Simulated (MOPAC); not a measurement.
# CaCl (calcium monochloride) at PM6-D3H4

Aim: the vertical ionisation energy of CaCl (calcium monochloride) at PM6-D3H4, from 2 runs. 

The calculation is run with MOPAC 23.2.5.

13 further runs of the same task are left out: 13 set aside as unsound or not needed.

## (1) The molecule

CaCl has 2 atoms, charge 0, and is taken as a doublet. SMILES: `[Cl][Ca]`. Geometry: optimised at PM6-D3H4.

Bond lengths: Cl1–Ca2 2.482 Å.

## (2) The harmonic vibrations at PM6-D3H4

run.mop reads:

```
PM6-D3H4 THERMO DOUBLET UHF FORCE AUX(PRECISION=9) THREADS=1
CaCl frequencies
[Cl][Ca]
Cl    -0.010876 +1    -0.020002 +1    -0.061834 +1
Ca    -0.007579 +1     0.003830 +1     2.420434 +1
```

The run is started by

```
$ mopac run.mop
```

run.out:

```text
MOPAC v23.2.5
PM6-D3H4 CALCULATION RESULTS
[...]
           Empirical Formula: Cl Ca  =     2 atoms
      MOLECULAR POINT GROUP   :   C*v
[...]
 DIPOLE           X         Y         Z       TOTAL
 POINT-CHG.     7.152     0.000     0.000     7.152
 HYBRID        -1.991     0.000     0.000     1.991
 SUM            5.161     0.000     0.000     5.161
          GRADIENT NORM =   0.00305
[...]
          ZERO POINT ENERGY       0.594 KCAL/MOL
[...]
 FREQUENCY           415.26         Cl1 -- Ca2        +100.0% (100.0%)    100.0%
[...]
   TEMP. (K)   PARTITION FUNCTION   H.O.F.    ENTHALPY  HEAT CAPACITY ENTROPY
                                   KCAL/MOL   CAL/MOLE    CAL/K/MOL  CAL/K/MOL
 298.00  VIB.     0.1156D+01                   184.7781     1.4366     0.9075
         ROT.     0.1424D+04                   592.1869     1.9872    16.4172
         INT.     0.1646D+04                   776.9650     3.4238    17.3247
         TRA.     0.6346D+27                  1480.4672     4.9680    38.8793
         TOT.                      -39.823    2257.4321     8.3919    56.2040
 200.00  VIB.     0.1053D+01                    63.0444     0.9917     0.4180
         ROT.     0.9559D+03                   397.4409     1.9872    15.6247
[...]
           FORCE CONSTANT IN CARTESIAN COORDINATES (Millidynes/A)
    ATOM   CHEMICAL       X               Y               Z
   NUMBER   SYMBOL  FORCE CONSTANT  FORCE CONSTANT  FORCE CONSTANT
      1      Cl        1.911312        0.003044        0.003044
      2      Ca        1.911312        0.003044        0.003044
[...]
 * JOB ENDED NORMALLY *
[...]
```

Run time: 0.08 s. Hardware: 1 thread of Arm Neoverse N1, shared host.

## (3) The singlet cation: a single-point energy at PM6-D3H4

cacl.mop reads:

```
PM6-D3H4 1SCF DISP CHARGE=1 THREADS=1 AUX(PRECISION=6)
CaCl charge 1

Cl    -0.010876 1    -0.020002 1    -0.061834 1
Ca    -0.007579 1     0.003830 1     2.420434 1
```

The run is started by

```
$ mopac cacl.mop
```

cacl.out, cut to the lines that bear on the results:

```text
MOPAC v23.2.5
PM6-D3H4 CALCULATION RESULTS
[...]
           Empirical Formula: Cl Ca  =     2 atoms
      MOLECULAR POINT GROUP   :   C*v
[...]
     SCF FIELD WAS ACHIEVED
[...]
                              SUM =        112.20278 KCAL/MOL = FINAL HEAT OF FORMATION
          TOTAL ENERGY            =       -266.96258 EV
          ELECTRONIC ENERGY       =       -332.94180 EV
          CORE-CORE REPULSION     =         65.97922 EV
          COSMO AREA              =        103.19 SQUARE ANGSTROMS
          COSMO VOLUME            =         92.39 CUBIC ANGSTROMS
          IONIZATION POTENTIAL    =         13.946044 EV
          HOMO LUMO ENERGIES (EV) =        -13.946 -6.559
          NO. OF FILLED LEVELS    =          4
          MOLECULAR WEIGHT        =         75.5330         POINT GROUP:  C*v
[...]
                             CARTESIAN COORDINATES
   1   Cl       -0.010876000    -0.020002000    -0.061834000
   2   Ca       -0.007579000     0.003830000     2.420434000
           Empirical Formula: Cl Ca  =     2 atoms
      MOLECULAR POINT GROUP   :   C*v
[...]
              NET ATOMIC CHARGES AND DIPOLE CONTRIBUTIONS
  ATOM NO.   TYPE          CHARGE      No. of ELECS.   s-Pop       p-Pop       d-Pop
    1         Cl          -0.553053        7.5531     1.99881     5.55357     0.00067
    2         Ca           1.553053        0.4469     0.25584     0.19111
 DIPOLE           X         Y         Z       TOTAL
 POINT-CHG.     0.016     0.117    12.190    12.191
 HYBRID         0.002     0.011     1.196     1.196
 SUM            0.018     0.128    13.386    13.387
[...]
 * JOB ENDED NORMALLY *
[...]
```

Wall time 0.04 s (1 thread of Arm Neoverse N1, shared host).

## (4) Summary of results

Level: PM6-D3H4.

```
                                          quantity           value
                run 2, PM6-D3H4: heat of formation  -39.8 kcal/mol
              run 2, PM6-D3H4: harmonic wavenumber        415 cm⁻¹
                run 2, PM6-D3H4: zero-point energy      2.5 kJ/mol
                      singlet cation: total energy     -9.81069 Eh
                       singlet cation: HOMO energy       -13.95 eV
                       singlet cation: LUMO energy        -6.56 eV
                     singlet cation: HOMO–LUMO gap         7.39 eV
                 singlet cation: dispersion energy     0.00 kJ/mol
                 singlet cation: heat of formation  112.2 kcal/mol
vertical ionisation energy (to the singlet cation)        6.592 eV
```

The vertical ionisation energy comes to 6.59 eV (636 kJ/mol). The one mode (run 2, PM6-D3H4) is real, so the shape is a minimum at this level.
